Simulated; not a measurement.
# CuO (zincblende): one cell, many starting occupations, part 2 of 4

Aim: start the open shells of CuO (zincblende) from different occupation matrices at one fixed cell, and see in which states the SCF ends. Cell and atoms stay fixed. The start comes from a prototype table, not from a measured structure.

DFT PBE+U (U_eff = 8 eV on Cu d), plane waves, PAW. Earlier steps stand in the parts before.

## 3. Natural orbitals of the symmetric run, filled by rank

File input.yaml:

```yaml
crystal:
  lattice:
    - [0.0, 2.32725273, 2.32725273]
    - [2.32725273, 0.0, 2.32725273]
    - [2.32725273, 2.32725273, 0.0]
  atoms:
    - { symbol: Cu, position: [0.0, 0.0, 0.0], spin: 1.0 }
    - { symbol: O, position: [0.25, 0.25, 0.25] }
basis:
  ecutwfc: 420
  ecutrho_ratio: 4
kpoints:
  mp_grid: { grid: [7, 7, 7] }
hamiltonian:
  xc: pbe
  hubbard:
    sites:
      - { site: 0, l: d, u_eff: 8.0, starting_ns: [{ spin: up, occupation_matrix: s0up }, { spin: down, occupation_matrix: s0down }] }
    occupation_matrices:
      s0up:
        matrix:
          - [0.97, 0.0, 0.0, 0.0, 0.0]
          - [0.0, 0.97, 0.0, 0.0, 0.0]
          - [0.0, 0.0, 0.97, 0.0, 0.0]
          - [0.0, 0.0, 0.0, 0.97, 0.0]
          - [0.0, 0.0, 0.0, 0.0, 0.97]
      s0down:
        matrix:
          - [0.97, 0.0, 0.0, 0.0, 0.0]
          - [0.0, 0.02, 0.0, 0.0, 0.0]
          - [0.0, 0.0, 0.97, 0.0, 0.0]
          - [0.0, 0.0, 0.0, 0.97, 0.0]
          - [0.0, 0.0, 0.0, 0.0, 0.97]
    ns_hold: { iters: 10 }
scf:
  occupations: { method: gaussian, width: 0.05 }
  lower_state_search: "off"
  max_iter: 150
output:
  forces: true
  stress: true
  eigenvalues: true
  populations: true
  hubbard: { sites: [{ site: 0, l: d }] }
  write_density: true
  write_potential: true
  elf: true
  volumetric_format: npy
magnetization:
  spin_polarized: true
```

The typed matrices put 0.97 on the chosen orbitals and 0.02 on the others, and are held for 10 cycles.

Command:

```sh
$ dft run input.yaml --threads 2 --pin off --max-ram 3072MiB --backend cpu --events-out ev --progress --plain --runs-dir out
```

What it wrote:

```text
Warning: crystal.symmetry: narrowed to the stabiliser of the occupation matrices — unitary ops 24 → 8; lowered by the specified shell (site 0, l: d); largest admitted image defect 8.9e-16, smallest excluded 9.5e-1 — at a splitting's scale: the group the occupation matrices' own texture admits
Warning: RAYON_NUM_THREADS=2 ignored (pool sized by the plan → 2); use --threads N
Cu: projections on atomic orbitals take those of the free atom [Ne] 3s2 3p6 3d10 4s1, of charge +0.00 (hamiltonian.pseudopotentials.projection_atoms); the dataset's partial waves leave at most 2.0e-6 of an orbital's norm unspanned inside its sphere
O: projections on atomic orbitals take those of the free atom [He] 2s2 2p4, of charge +0.00 (hamiltonian.pseudopotentials.projection_atoms); the dataset's partial waves leave at most 1.9e-8 of an orbital's norm unspanned inside its sphere
Engine: dft, aarch64-unknown-linux-gnu
Pseudopotentials: kind: paw
Pseudopotential: Cu, paw, valence charge 19, recommended cutoff 420 eV (normal), Cu.paw
Pseudopotential: O, paw, valence charge 6, recommended cutoff 420 eV (normal), O.paw
Functional definition: PBE
  parameter kappa = 0.804
  parameter beta = 0.06672455060314922
  exchange = pbe_x(kappa = kappa, mu = beta*pi^2/3)
  correlation = pbe_c(beta = beta)
Crystal: 2 atoms, lattice volume = 25.209 Å³
Basis set: ecut = 420 eV, 531 PW (Γ), exchange–correlation on 48×48×48 points (8 copies of the dense FFT grid, shifted against one another)
Bands: 17, of which v1, the nominal top of the filled ones, is band 13 counted from 1 (12 counted from 0)
Symmetry: 8 space group operations
k-points: 40 of 343 (time reversal used)
Non-local potential: Cu, projectors of the file, l = 0: 3, l = 1: 2, l = 2: 3, l = 3: 1
Non-local potential: O, projectors of the file, l = 0: 2, l = 1: 2, l = 2: 1
PAW form: soft (Blöchl's): semilocal exchange-correlation on the pseudo side does not see the compensation charge
PAW one-centre angular grid: Cu, 590 points (default); XC on 64 Gauss nodes
PAW one-centre angular grid: O, 110 points (default); XC on 64 Gauss nodes
Initial density: superposition of atomic densities (chi_scale 0.1, normalization cell, long waves kept (reshape's long-wave potential 0.00 eV rms))
Starting moments: Σ|m| = 1 μB on 1 of 2 sites
Initial wavefunctions: pseudopotential atomic-orbital guess
Functional: x = pbe(κ = 0.804, μ = 0.2195149727645171), c = pbe(β = 0.06672455060314922)
SCF iter   1: F=—  HF=-7188.970955 eV  |F-HF|=—  |Δ(HF+E_count)|=         —  Δρ=7.46e-2 (↑3.78e-2 ↓7.46e-2)  dr2=1.33e0  dr2_m=2.43e-1  M=1.000 μB ∫|m|=1.023 μB  β_m=0.30  ethr=3.10e-3  ⟨swp⟩=5.9  Hψ=6074  notcnv=0
preconditioner: auto → none  [insulator: Δε(μ)=1.116 eV  Ē_g=15.585 eV  σ=0.050 eV  W_gap=1.00  n_scr=14 (ndim 8)  ℏωp=30.5 eV  f_vac=0.045  D(μ)=0.00/eV (n_scr^D=0)  ε∞_Penn≈4.8]
SCF iter   2: F=—  HF=-7188.910265 eV  |F-HF|=—  |Δ(HF+E_count)|=   6.07e-2  Δρ=4.66e-2 (↑1.71e-2 ↓4.66e-2)  dr2=2.09e-1  dr2_m=1.11e-1  M=1.000 μB ∫|m|=1.020 μB  β_m=0.30  ethr=3.10e-3  ⟨swp⟩=2.1  Hψ=2835  notcnv=0  defer=40
SCF iter   3: F=—  HF=-7188.973972 eV  |F-HF|=—  |Δ(HF+E_count)|=   6.37e-2  Δρ=3.19e-2 (↑1.24e-2 ↓3.19e-2)  dr2=1.13e-1  dr2_m=5.66e-2  M=1.000 μB ∫|m|=1.021 μB  β_m=0.30  ethr=8.35e-4  ⟨swp⟩=2.0  Hψ=2318  notcnv=0  defer=40
SCF iter   4: F=—  HF=-7189.023488 eV  |F-HF|=—  |Δ(HF+E_count)|=   4.95e-2  Δρ=1.16e-2 (↑1.16e-2 ↓1.13e-2)  dr2=7.98e-4  dr2_m=2.98e-2  M=1.000 μB ∫|m|=1.021 μB  β_m=0.30  ethr=4.51e-4  ⟨swp⟩=2.1  Hψ=2273  notcnv=0  defer=40
SCF iter   5: F=—  HF=-7189.046269 eV  |F-HF|=—  |Δ(HF+E_count)|=   2.28e-2  Δρ=8.33e-3 (↑8.26e-3 ↓8.33e-3)  dr2=1.02e-3  dr2_m=1.53e-2  M=1.000 μB ∫|m|=1.022 μB  β_m=1.00  ethr=3.19e-6  ⟨swp⟩=2.1  Hψ=3036  notcnv=0  defer=40
SCF iter   6: F=—  HF=-7189.057929 eV  |F-HF|=—  |Δ(HF+E_count)|=   1.17e-2  Δρ=8.30e-4 (↑8.30e-4 ↓6.79e-4)  dr2=2.26e-4  dr2_m=5.90e-5  M=1.000 μB ∫|m|=1.026 μB  β_m=1.00  ethr=3.19e-6  ⟨swp⟩=2.0  Hψ=2639  notcnv=0  defer=40
SCF iter   7: F=—  HF=-7189.064083 eV  |F-HF|=—  |Δ(HF+E_count)|=   6.15e-3  Δρ=4.78e-4 (↑1.39e-4 ↓4.78e-4)  dr2=6.20e-5  dr2_m=1.19e-5  M=1.000 μB ∫|m|=1.026 μB  β_m=1.00  ethr=9.04e-7  ⟨swp⟩=2.0  Hψ=2244  notcnv=0  defer=40
SCF iter   8: F=—  HF=-7189.067490 eV  |F-HF|=—  |Δ(HF+E_count)|=   3.41e-3  Δρ=2.17e-4 (↑1.55e-4 ↓2.17e-4)  dr2=2.53e-5  dr2_m=4.77e-7  M=1.000 μB ∫|m|=1.026 μB  β_m=1.00  ethr=2.48e-7  ⟨swp⟩=2.0  Hψ=2271  notcnv=0  defer=40
SCF iter   9: F=—  HF=-7189.069293 eV  |F-HF|=—  |Δ(HF+E_count)|=   1.80e-3  Δρ=2.39e-4 (↑1.68e-4 ↓2.39e-4)  dr2=3.61e-5  dr2_m=3.94e-7  M=1.000 μB ∫|m|=1.026 μB  β_m=0.30  ethr=1.01e-7  ⟨swp⟩=2.0  Hψ=2320  notcnv=0  defer=40
Mixer restart at iter 9: flushing history
spin-set hold released at iteration 9 (site moments contracting): the magnetisation degrees of freedom join the quasi-Newton model from the next iteration; the mixer history was flushed
[... 5 lines left out ...]
SCF iter  14: F=—  HF=-7189.149753 eV  |F-HF|=—  |Δ(HF+E_count)|=   8.51e-3  Δρ=3.77e-3 (↑1.50e-3 ↓3.77e-3)  dr2=1.13e-3  dr2_m=1.50e-3  M=1.000 μB ∫|m|=1.023 μB  β_m=0.14  ethr=2.45e-8  ⟨swp⟩=2.8  Hψ=2798  notcnv=0  defer=40
SCF iter  15: F=—  HF=-7189.154447 eV  |F-HF|=—  |Δ(HF+E_count)|=   4.69e-3  Δρ=2.35e-3 (↑2.19e-3 ↓2.35e-3)  dr2=5.34e-4  dr2_m=9.31e-4  M=1.000 μB ∫|m|=1.023 μB  β_m=0.45  ethr=2.45e-8  ⟨swp⟩=3.0  Hψ=2987  notcnv=0  defer=40
SCF iter  16: F=—  HF=-7189.165459 eV  |F-HF|=—  |Δ(HF+E_count)|=   1.10e-2  Δρ=1.51e-3 (↑5.87e-4 ↓1.51e-3)  dr2=2.04e-4  dr2_m=2.29e-4  M=1.000 μB ∫|m|=1.022 μB  β_m=0.51  ethr=2.45e-8  ⟨swp⟩=3.4  Hψ=3733  notcnv=0  defer=39
SCF iter  17: F=—  HF=-7189.166158 eV  |F-HF|=—  |Δ(HF+E_count)|=   7.00e-4  Δρ=5.71e-4 (↑2.31e-4 ↓5.71e-4)  dr2=3.65e-5  dr2_m=3.27e-5  M=1.000 μB ∫|m|=1.022 μB  β_m=0.53  ethr=2.45e-8  ⟨swp⟩=3.0  Hψ=3296  notcnv=0  defer=39
SCF iter  18: F=—  HF=-7189.166197 eV  |F-HF|=—  |Δ(HF+E_count)|=   3.82e-5  Δρ=3.37e-4 (↑1.65e-4 ↓3.37e-4)  dr2=9.89e-6  dr2_m=1.22e-5  M=1.000 μB ∫|m|=1.022 μB  β_m=0.74  ethr=2.45e-8  ⟨swp⟩=2.1  Hψ=2215  notcnv=0  defer=39
SCF iter  19: F=—  HF=-7189.166209 eV  |F-HF|=—  |Δ(HF+E_count)|=   1.20e-5  Δρ=1.71e-4 (↑3.95e-5 ↓1.71e-4)  dr2=5.17e-6  dr2_m=1.95e-6  M=1.000 μB ∫|m|=1.022 μB  β_m=0.78  ethr=2.45e-8  ⟨swp⟩=2.3  Hψ=2372  notcnv=0  defer=39
SCF iter  20: F=—  HF=-7189.166211 eV  |F-HF|=—  |Δ(HF+E_count)|=   2.29e-6  Δρ=4.96e-5 (↑1.24e-5 ↓4.96e-5)  dr2=4.49e-7  dr2_m=1.70e-7  M=1.000 μB ∫|m|=1.022 μB  β_m=0.89  ethr=2.07e-8  ⟨swp⟩=2.0  Hψ=1955  notcnv=0  defer=39
iter 21 met the thresholds in force, and the SCF goes on: an eigenvalue changes by 0.65 meV, over its tolerance of 0.50 meV (output.eigenvalues, Limitations)
SCF iter  21: F=-7189.166211 eV  HF=-7189.166211 eV  |F-HF|=3.68e-9  |Δ(HF+E_count)|=   2.90e-7  Δρ=8.53e-6 (↑1.51e-6 ↓8.53e-6)  dr2=1.28e-8  dr2_m=4.55e-9  M=1.000 μB ∫|m|=1.022 μB  β_m=0.94  ethr=4.00e-10  ⟨swp⟩=8.2  Hψ=8431  notcnv=0
SCF iter  22: F=-7189.166211 eV  HF=-7189.166211 eV  |F-HF|=4.60e-10  |Δ(HF+E_count)|=   9.83e-9  Δρ=2.09e-6 (↑2.30e-7 ↓2.09e-6)  dr2=9.96e-10  dr2_m=2.29e-10  M=1.000 μB ∫|m|=1.022 μB  ethr=5.14e-11  ⟨swp⟩=5.0  Hψ=7159  notcnv=0
SCF 1 converged in 22 iterations: F = -7189.166211 eV  dr2 = 9.96e-10
SCF converged after 22 iterations
an eigenvalue changed by more than its tolerance at an iteration that met the thresholds in force, so the SCF went on 1 time: the last check found none over its tolerance
Magnetization: 1.0000 μB (13.0000 up, 12.0000 down)
Absolute magnetization: 1.0060 μB (∫|ρ↑−ρ↓|, with the PAW one-centre terms)
Spin contamination: 0.0006 ħ² per cell (⟨S²⟩ above its minimum at these occupations)
Per-site moments (μB) at R_I (Å): [(0.7921403377156241, 0.8313772438977585), (0.13743361572469887, 0.8313772438977585)]
Free energy (F): -7189.166211 eV
Harris-Foulkes:  -7189.166211 eV  (|F-HF|=4.60e-10)
Internal energy: -7189.165986 eV  (E = F + TS)
E sigma→0 (E₀):  -7189.166099 eV
Entropy (-TS):   -0.000225 eV (-0.113 meV/atom)
Fermi energy:    8.294885 eV
--- Per-component energies (eV) ---
  E_band       = -553.754705
  E_kinetic    = 466.615453
  E_local      = -5293.770669  (includes V_loc(G=0)·N_el)
  E_nonlocal   = 432.025809
  E_hartree    = 2277.425661
  E_xc         = -160.833777
  E_vxc        = -206.305317  (∫ρ·V_xc dr)
  E_hubbard    = 0.781424  (on-site DFT+U / exact-exchange correction)
  E_vhub       = -35.106008  (the Hubbard potential's part of the band-sum identity)
  E_paw        = -1813.022810  (= ΣΔE_a)
  E_vpaw       = -472.070041  (= ΣTr[D̂ρ^β])
  E_aug_tail   = 0.002839  (compensation charges beyond the density's cutoff)
  E_ewald      = -3098.389916
  E_smearing   = -0.000225  (= −TS)
  E_closure    = -0.000000  (closes the sum)
  Σ components = -7189.166211   (vs F -7189.166211, Δ=0.00e0)
--- Specified on-site occupations, and those of the state reported ---
  electrons in the specified blocks: 8.7500 specified, 9.1672 found
  site 0 (l=d) ↓: largest change of an orbital's occupation 0.1817; electrons 3.9000 specified, 4.1849 found; spectral distance 0.1889
  site 0 (l=d) ↑: largest change of an orbital's occupation 0.0278; electrons 4.8500 specified, 4.9823 found; spectral distance 0.0592
--- Forces (eV/Å), atoms counted from 1 ---
  atom   1  Cu     0.00000000     0.00000000     0.00000000
  atom   2  O      0.00000000     0.00000000    -0.00000000
  max |Σ_I F_I| component: 9.02e-17 eV/Å
--- Stress (GPa, compression-positive) ---
        1.619240       0.000000      -0.000000
        0.000000     -11.519863       0.000000
       -0.000000       0.000000       1.619240
  P = ⅓ Tr σ = -2.7605 GPa (-27.605 kbar)
--- Band table (eV; the first three rows and the last of 80) ---
  k-point 0 ↑: bands = ["-105.2973", "-63.2232", "-63.2232", "-61.3947", "-9.5156", "-0.9221", "0.6069", "0.6069", "0.8430", "1.7518", "7.5206", "8.0349", "8.0349", "9.1166", "21.7292", "21.7292", "22.2175"]
  k-point 1 ↑: bands = ["-105.2973", "-63.2237", "-63.2233", "-61.3951", "-9.4373", "-0.8581", "0.6288", "0.6528", "0.8762", "1.7325", "6.6912", "7.6302", "7.8956", "10.2930", "20.3540", "21.8650", "22.1764"]
  k-point 2 ↑: bands = ["-105.2977", "-63.2249", "-63.2235", "-61.3959", "-9.2706", "-0.6667", "0.5870", "0.8716", "1.0565", "1.7066", "5.1024", "7.3234", "7.5778", "12.0389", "18.0705", "21.8321", "22.0261"]
  k-point 39 ↓: bands = ["-104.2479", "-61.8832", "-61.8828", "-61.0364", "-8.4703", "1.2112", "1.3028", "1.9548", "2.1146", "4.9562", "5.9336", "6.3574", "8.3120", "14.6701", "17.6660", "19.4771", "22.4274"]
Occupation matrices written to <dir>
--- Löwdin populations: 2 sites ---
  site symbol       q [e]    m [muB]
     0     Cu     17.7329     0.7951
     1      O      7.0964     0.1927
  spilling = 0.006829 (of n_electrons = 25.000000)
--- Occupation matrices: 1 shell (run DFT+U table (all-electron-ortho-atomic); ε = 1.39e-3) ---
  Cu0 d_3D: site group Td (-43m)
  Cu0 d_3D up     Tr n = 4.9823  λ = 0.995 0.996 0.996 0.997 0.998  [5× z2 0.20 (T2 0.60) T2(0.60)]
  Cu0 d_3D dn     Tr n = 4.1849  λ = 0.202 0.995 0.995 0.997 0.997  [xz 1.00 (T2 1.00) T2(1.00) | 2× yz 0.50 (T2 1.00) T2(1.00) | 2× z2 0.50 (E 1.00) E(1.00)]
  specified occupation → Cu0 d_3D up: matrix, ‖Δ‖_F = 0.0592, Tr Δ = -0.1323, displaced = 0.0661, d_λ = 0.0592; orbital distance = 0.0000
  specified occupation → Cu0 d_3D dn: matrix, ‖Δ‖_F = 0.1889, Tr Δ = -0.2849, displaced = 0.1425, d_λ = 0.1889; orbital distance = 0.0000
  Tr n, λ and their labels are of the run-group-symmetrised matrices; stabiliser: 8 of 48 elements of G0×{1,Θ} (closed), max defect 2.5e-15 at τ = 3.0e-4
```

Wall time 4.8 s (2 threads of Arm Neoverse V2, shared host); peak memory 0.32 GiB.

Result: no gap, pressure -2.8 GPa, moments in spheres Cu 0.79; O 0.14 μB, largest force component 0.00 eV/Å, 8 symmetry operations imposed.

The shells' filling, with natural orbitals sorted by occupation:

```csv
shell,channel,electrons,over 0.8,0.2 to 0.8,under 0.2
Cu 3d (atom 1),up,4.98,5,0,0
Cu 3d (atom 1),down,4.19,4,1,0
```

Axes a, b and c in the maps are those of this run's conventional cell (a, b, c = 4.655, 4.655, 4.655 Å).

Density in a lattice plane of the grid's cell (edges 4.65 and 4.65 Å, at 0.000 of the third edge), which holds Cu.

Values in e/Å³, 12 rows by 12 columns:
```
18.39  5.95  0.66  0.16  0.07  0.04  0.03  0.04  0.07  0.16  0.66  5.93
 1.20  0.65  0.27  0.17  0.11  0.07  0.06  0.07  0.11  0.17  0.26  0.65
 0.16  0.16  0.17  0.19  0.17  0.16  0.17  0.16  0.17  0.19  0.17  0.16
 0.06  0.07  0.11  0.17  0.27  0.65  1.20  0.65  0.26  0.17  0.11  0.07
 0.03  0.04  0.07  0.16  0.66  5.95 18.38  5.93  0.66  0.16  0.07  0.04
 0.02  0.03  0.06  0.17  1.21 17.71 69.81 17.71  1.21  0.17  0.06  0.03
 0.03  0.04  0.07  0.16  0.66  5.93 18.39  5.95  0.66  0.16  0.07  0.04
 0.06  0.07  0.11  0.17  0.26  0.65  1.20  0.65  0.27  0.17  0.11  0.07
 0.17  0.16  0.17  0.19  0.17  0.16  0.16  0.16  0.17  0.19  0.17  0.16
 1.20  0.65  0.26  0.17  0.11  0.07  0.06  0.07  0.11  0.17  0.27  0.65
18.38  5.93  0.66  0.16  0.07  0.04  0.03  0.04  0.07  0.16  0.66  5.95
69.81 17.71  1.21  0.17  0.06  0.03  0.02  0.03  0.06  0.17  1.21 17.71
```
Columns run along the first of these edges and rows up along the second, over one cell in 12 and 12 even steps from the bottom left corner. Atoms in the plane (fractional): Cu at (0.00, 0.00), Cu at (0.50, 0.50).

ELF in the same plane.

Values, 12 rows by 12 columns:
```
0.54 0.33 0.18 0.11 0.08 0.03 0.02 0.03 0.08 0.11 0.18 0.33
0.19 0.16 0.12 0.20 0.17 0.07 0.05 0.07 0.17 0.20 0.12 0.16
0.10 0.10 0.20 0.30 0.20 0.10 0.10 0.10 0.20 0.30 0.20 0.10
0.05 0.07 0.17 0.20 0.12 0.16 0.19 0.16 0.12 0.20 0.17 0.07
0.02 0.03 0.08 0.11 0.18 0.33 0.54 0.33 0.18 0.11 0.07 0.03
0.01 0.02 0.05 0.12 0.23 0.57 0.93 0.57 0.23 0.12 0.05 0.02
0.02 0.03 0.08 0.11 0.18 0.33 0.54 0.33 0.18 0.11 0.08 0.03
0.05 0.07 0.17 0.20 0.12 0.16 0.19 0.16 0.12 0.20 0.17 0.07
0.10 0.10 0.20 0.30 0.20 0.10 0.10 0.10 0.20 0.30 0.20 0.10
0.19 0.16 0.12 0.20 0.17 0.07 0.05 0.07 0.17 0.20 0.12 0.16
0.54 0.33 0.18 0.11 0.07 0.03 0.02 0.03 0.08 0.11 0.18 0.33
0.93 0.57 0.23 0.12 0.05 0.02 0.01 0.02 0.05 0.12 0.23 0.57
```
Columns run along the first of these edges and rows up along the second, over one cell in 12 and 12 even steps from the bottom left corner. Atoms in the plane (fractional): Cu at (0.00, 0.00), Cu at (0.50, 0.50).

Both are smooth fields of the valence electrons: close to the nuclei they are not physical.

Spin density (up less down) in a lattice plane of the grid's cell (edges 4.65 and 4.65 Å, at 0.000 of the third edge), which holds Cu.

Values in e/Å³, 12 rows by 12 columns:
```
 0.25  0.07 -0.01  0.00  0.00  0.00  0.00  0.00  0.00  0.00 -0.01  0.07
-0.02 -0.01  0.00  0.00  0.00  0.00  0.00  0.00  0.00  0.00  0.00 -0.01
 0.00  0.00  0.00  0.00  0.00  0.00  0.00  0.00  0.00  0.00  0.00  0.00
 0.00  0.00  0.00  0.00  0.00 -0.01 -0.02 -0.01  0.00  0.00  0.00  0.00
 0.00  0.00  0.00  0.00 -0.01  0.07  0.25  0.07 -0.01  0.00  0.00  0.00
 0.00  0.00  0.00  0.00 -0.02  0.97  3.54  0.97 -0.02  0.00  0.00  0.00
 0.00  0.00  0.00  0.00 -0.01  0.07  0.25  0.07 -0.01  0.00  0.00  0.00
 0.00  0.00  0.00  0.00  0.00 -0.01 -0.02 -0.01  0.00  0.00  0.00  0.00
 0.00  0.00  0.00  0.00  0.00  0.00  0.00  0.00  0.00  0.00  0.00  0.00
-0.02 -0.01  0.00  0.00  0.00  0.00  0.00  0.00  0.00  0.00  0.00 -0.01
 0.25  0.07 -0.01  0.00  0.00  0.00  0.00  0.00  0.00  0.00 -0.01  0.07
 3.54  0.97 -0.02  0.00  0.00  0.00  0.00  0.00  0.00  0.00 -0.02  0.97
```
Columns run along the first of these edges and rows up along the second, over one cell in 12 and 12 even steps from the bottom left corner. Atoms in the plane (fractional): Cu at (0.00, 0.00), Cu at (0.50, 0.50).

The highest ELF values outside the cores: 0.84 in the shell around O, 0.6 Å from O.

ELF in the plane through atom 1 (Cu) and two of its nearest O neighbours, 7.2 Å on a side, that atom in the middle and its first bond to the right.

Values, 10 rows by 13 columns:
```
0.62 0.73 0.52 0.04 0.01 0.03 0.04 0.03 0.06 0.16 0.59 0.56 0.17
0.40 0.14 0.13 0.11 0.45 0.63 0.38 0.07 0.03 0.08 0.12 0.12 0.11
0.13 0.63 0.68 0.17 0.78 0.41 0.78 0.20 0.01 0.02 0.03 0.03 0.04
0.11 0.19 0.17 0.12 0.66 0.77 0.36 0.09 0.08 0.23 0.22 0.08 0.03
0.03 0.05 0.06 0.04 0.09 0.14 0.50 0.21 0.49 0.75 0.78 0.43 0.03
0.05 0.07 0.05 0.03 0.10 0.22 0.50 0.14 0.54 0.75 0.81 0.40 0.03
0.75 0.73 0.30 0.03 0.03 0.08 0.10 0.08 0.11 0.15 0.14 0.19 0.12
0.57 0.69 0.56 0.04 0.01 0.02 0.03 0.03 0.06 0.16 0.68 0.62 0.19
0.58 0.29 0.12 0.09 0.34 0.49 0.28 0.06 0.03 0.09 0.15 0.13 0.12
0.11 0.56 0.59 0.18 0.81 0.47 0.75 0.19 0.01 0.02 0.03 0.04 0.03
```
Atoms in the plane (Å from the middle): O (-3.4, -1.9), Cu (-2.7, 1.9), O (-0.7, 1.9), Cu (0.0, 0.0), O (2.0, 0.0), Cu (2.7, -1.9).

[end of part 2 of 4]
